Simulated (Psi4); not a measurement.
**GaHClO (SMILES [O][GaH][Cl]): UCAM-B3LYP/def2-SVPD**

Aim: the vertical electron affinity of GaHClO at UCAM-B3LYP/def2-SVPD, from 2 runs. 

Program for the calculation: Psi4 1.11.

1 further run of the same task is left out (set aside as unsound or not needed).

### Step 1. The structure to begin with

The species is GaHClO (4 atoms), meant as a doublet with charge 0. SMILES: `[O][GaH][Cl]`. The shape is that of a PBE0-D4/def2-TZVP optimisation.

Bond lengths: O1–Ga2 1.796 Å, Ga2–Cl3 2.128 Å, Ga2–H4 1.543 Å. Angles: O1–Ga2–Cl3 112.7°, O1–Ga2–H4 122.7°, Cl3–Ga2–H4 124.6°.

### Step 2. The energy at UCAM-B3LYP/def2-SVPD

Input file clgaho.xyz:

```xyz
4
ClGaHO
O     -1.739800    -0.117700    -0.212200
Ga     0.030900     0.144300    -0.061200
Cl     1.050700    -1.557300     0.708800
H      0.713700     1.470500    -0.455700
```

Input file run.py:

```python
import psi4

psi4.set_memory('2200 MB')
psi4.set_num_threads(1)
psi4.core.set_output_file('output.dat', False)

with open('clgaho.xyz') as f:
    atoms = ''.join(f.readlines()[2:])
mol = psi4.geometry('0 2\n' + atoms + 'symmetry c1\nno_reorient\nno_com')

psi4.set_options({
    'basis': 'def2-SVPD',
    'reference': 'uks',
    'puream': True,
    'e_convergence': 1e-09,
    'd_convergence': 1e-08,
    'scf_type': 'pk',
    'dft_radial_points': 99,
    'dft_spherical_points': 590,
    'maxiter': 100,
})

result, w = psi4.energy('CAM-B3LYP', molecule=mol, return_wfn=True)
print(f'total energy {result:.8f} hartree = {result * 27.211386:.5f} eV')
```

On the command line:

```bash
$ python run.py
```

output.dat:

```text
[...]
  Running in c1 symmetry.
[...]
  Nuclear repulsion =  240.936454910321658
[...]
  Multiplicity = 2
[...]
  Nalpha       = 29
  Nbeta        = 28
[...]
    Number of basis functions: 96
[...]
   @UKS iter   1: -2458.41623399433593   -1.67652e+00   2.75685e-02 ADIIS/DIIS
[...]
   @UKS iter  19: -2460.54016725230849   -5.91172e-12   8.76331e-09 DIIS
[...]
   @S^2 Observed:                7.543165130E-01
[...]
    Orbital Energies [Eh]
    ---------------------
    Alpha Occupied:
       1A   -372.654915     2A   -101.590947     3A    -46.031547
       4A    -40.800214     5A    -40.797010     6A    -40.796018
       7A    -19.283995     8A     -9.543729     9A     -7.311185
      10A     -7.305721    11A     -7.304887    12A     -5.632250
      13A     -3.924004    14A     -3.917157    15A     -3.914080
      16A     -1.065287    17A     -0.983351    18A     -0.972431
      19A     -0.970503    20A     -0.969495    21A     -0.950619
      22A     -0.893865    23A     -0.553671    24A     -0.503084
      25A     -0.454037    26A     -0.433446    27A     -0.429917
      28A     -0.404279    29A     -0.394566
    Alpha Virtual:
[...]
  @UKS Final Energy: -2460.54016725230849
   => Energetics <=
    Nuclear Repulsion Energy =            240.9364549103216575
    One-Electron Energy =               -3902.0521889823539823
    Two-Electron Energy =                1287.4355181105668180
    DFT Exchange-Correlation Energy =     -86.8599512908432558
    Empirical Dispersion Energy =           0.0000000000000000
    VV10 Nonlocal Energy =                  0.0000000000000000
    Total Energy =                      -2460.5401672523084926
[...]
 Multipole Moments:
 ------------------------------------------------------------------------------------
     Multipole            Electronic (a.u.)      Nuclear  (a.u.)        Total (a.u.)
 ------------------------------------------------------------------------------------
 L = 1.  Multiply by 2.5417464519 to convert [e a0] to [Debye]
 Dipole X            :        -10.1337938           10.6110012            0.4772074
 Dipole Y            :         41.2680792          -40.5760104            0.6920688
 Dipole Z            :        -15.3042149           15.1161083           -0.1881067
 Magnitude           :                                                    0.8614350
[...]
```

The script printed:

```text
total energy -2460.54016725 hartree = -66954.70826 eV
```

Wall time 28 s (1 thread of Intel Xeon at 2.60GHz (Ice Lake), shared host); peak memory 0.98 GiB.

### Step 3. The singlet anion: energy and forces at CAM-B3LYP/def2-SVPD

Input file job.inp:

```
memory 2.2 GB

molecule mol {
  -1 1
  O
  Ga 1 r2
  Cl 2 r3 1 a3
  H 2 r4 1 a4 3 d4

  r2 = 1.796336
  r3 = 2.127988
  a3 = 112.71711
  r4 = 1.542936
  a4 = 122.68972
  d4 = 179.95921
  symmetry c1
}

set globals {
  basis                def2-SVPD
  puream               true
  e_convergence        1e-09
  d_convergence        1e-08
  scf_type             pk
  dft_radial_points    99
  dft_spherical_points 590
}

e_tot, wfn = gradient('cam-b3lyp', return_wfn=True)
oeprop(wfn, 'MULLIKEN_CHARGES', 'QUADRUPOLE', 'DIPOLE')
```

On the command line:

```bash
$ psi4 -n 1 job.inp job.out
```

job.out, shortened:

```text
[...]
  Running in c1 symmetry.
[...]
  Nuclear repulsion =  240.936490347664119
[...]
  Multiplicity = 1
[...]
  Nalpha       = 29
  Nbeta        = 29
[...]
    Number of basis functions: 96
[...]
   @RKS iter   1: -2458.70844849320929   -1.96873e+00   2.73249e-02 ADIIS/DIIS
[...]
   @RKS iter  14: -2460.64081466629204   -5.91172e-12   6.43283e-09 DIIS
[...]
  @RKS Final Energy: -2460.64081466629204
   => Energetics <=
    Nuclear Repulsion Energy =            240.9364903476641189
    One-Electron Energy =               -3915.7121569076425658
    Two-Electron Energy =                1301.1387258040929282
    DFT Exchange-Correlation Energy =     -87.0038739104059999
    Empirical Dispersion Energy =           0.0000000000000000
    VV10 Nonlocal Energy =                  0.0000000000000000
    Total Energy =                      -2460.6408146662920444
[...]
  -Total Gradient:
     Atom            X                  Y                   Z
    ------   -----------------  -----------------  -----------------
       1        0.000011737499    -0.002629990496    -0.045962576972
       2       -0.000022233883    -0.024686739918     0.081678524226
       3        0.000004529273     0.028382813349    -0.022577527435
       4        0.000006066488    -0.001055065930    -0.013178307972
[...]
 Multipole Moments:
 ------------------------------------------------------------------------------------
     Multipole            Electronic (a.u.)      Nuclear  (a.u.)        Total (a.u.)
 ------------------------------------------------------------------------------------
 L = 1.  Multiply by 2.5417464519 to convert [e a0] to [Debye]
 Dipole X            :         -0.0011867            0.0009169           -0.0002698
 Dipole Y            :          0.5562784           -0.6152189           -0.0589405
 Dipole Z            :          2.0439131            0.0658202            2.1097334
 Magnitude           :                                                    2.1105566
 L = 2.  Multiply by 1.3450342976 to convert [e a0^2] to [Debye ang]
 Quadrupole XX       :        -27.7278710            0.0000030          -27.7278680
 Quadrupole XY       :         -0.0075435            0.0061345           -0.0014090
[...]
  Mulliken Charges: (a.u.)
   Center  Symbol    Alpha    Beta     Spin     Total
[...]
```

Run time: 23 s. Hardware: 1 thread of Intel Xeon at 2.60GHz (Ice Lake), shared host; peak memory 0.98 GiB.

### Step 4. Outcome

At UCAM-B3LYP/def2-SVPD:

```
                                                            quantity           value
                                        doublet GaHClO: total energy  -2460.54017 Eh
                                       doublet GaHClO: dipole moment          2.19 D
                  doublet GaHClO: HOMO energy (highest over α and β)       -10.61 eV
                   doublet GaHClO: LUMO energy (lowest over α and β)        -3.40 eV
                                                doublet GaHClO: ⟨S²⟩           0.754
                                         singlet anion: total energy  -2460.64081 Eh
                                          singlet anion: HOMO energy        -2.35 eV
                                          singlet anion: LUMO energy         4.27 eV
singlet anion: HOMO–LUMO gap (to an unbound level, set by the basis)         6.62 eV
                             singlet anion: largest force on an atom      4.388 eV/Å
                   vertical electron affinity (to the singlet anion)        2.739 eV
```

**Reading.** At fixed nuclei the extra electron is bound by 2.74 eV (264 kJ/mol). Mulliken charges (singlet anion) run from -1.11 on O1 to +0.76 on Ga2; in a basis this large or diffuse they mean little.
